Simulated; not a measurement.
# Hf2Cu: the cost of one run

Program: an electronic-structure code. Level of theory: DFT PBE, scalar-relativistic, plane waves, PAW. These are calculated values, not measurements.

1 further run of the same task is left out (it didn't finish).

## Step 1: The system as given

The structure is hexagonal, space group P6/mmm (No. 191). Conventional cell: a = 3.870 Å, b = 3.870 Å, c = 4.179 Å, α = 90.00°, β = 90.00°, γ = 120.00°. Hf (site symmetry -6m2) has 3 Hf at 2.23 Å as nearest neighbours. Around Cu (site symmetry 6/mmm) lie 12 Hf at 3.06 Å.

Structure file:

```cif
data_structure
_symmetry_space_group_name_H-M 'P 1'
_symmetry_Int_Tables_number 1
_cell_length_a 3.8702
_cell_length_b 3.8702
_cell_length_c 4.1788
_cell_angle_alpha 90.000
_cell_angle_beta 90.000
_cell_angle_gamma 120.000
_cell_volume 54.20
loop_
_atom_site_label
_atom_site_type_symbol
_atom_site_fract_x
_atom_site_fract_y
_atom_site_fract_z
_atom_site_occupancy
Hf1 Hf 0.33333 0.66667 0.50000 1
Hf2 Hf 0.66667 0.33333 0.50000 1
Cu1 Cu 0.00000 0.00000 0.00000 1
```

This is candidate A: AlB2 type (P6/mmm, No. 191).

(A quick probe on a coarse mesh, which set the mesh and smearing, is not shown.)

## Step 3: A loose first relaxation (candidate A)

The input, input.yaml:

```yaml
crystal:
  lattice:
    - [3.8701665082, 0.0, 0.0]
    - [-1.9350832541, 3.351662513, 0.0]
    - [0.0, 0.0, 4.1787512131]
  atoms:
    - { symbol: Hf, position: [0.3333333333, 0.6666666667, 0.5] }
    - { symbol: Hf, position: [0.6666666667, 0.3333333333, 0.5] }
    - { symbol: Cu, position: [0.0, 0.0, 0.0] }
basis:
  ecutwfc: 420
kpoints:
  mp_grid: { grid: [6, 6, 4] }
hamiltonian:
  xc: pbe
scf:
  occupations: { method: gaussian, width: 0.1 }
  lower_state_search: "off"
output:
  forces: true
  stress: true
  eigenvalues: true
relax:
  adjacent_minimum: "off"
  f_tol: 0.04
  max_steps: 70
  cell: { stress_tol: 0.4 }
```

Run with:

```sh
$ dft run input.yaml --threads 1 --pin off --max-ram 2560MiB --backend cpu --events-out ev --progress --plain --runs-dir out
```

Q: Estimate wall time and peak memory on 1 thread of Arm Neoverse V2, shared host.

About 61 s, with a peak of 0.37 GiB.
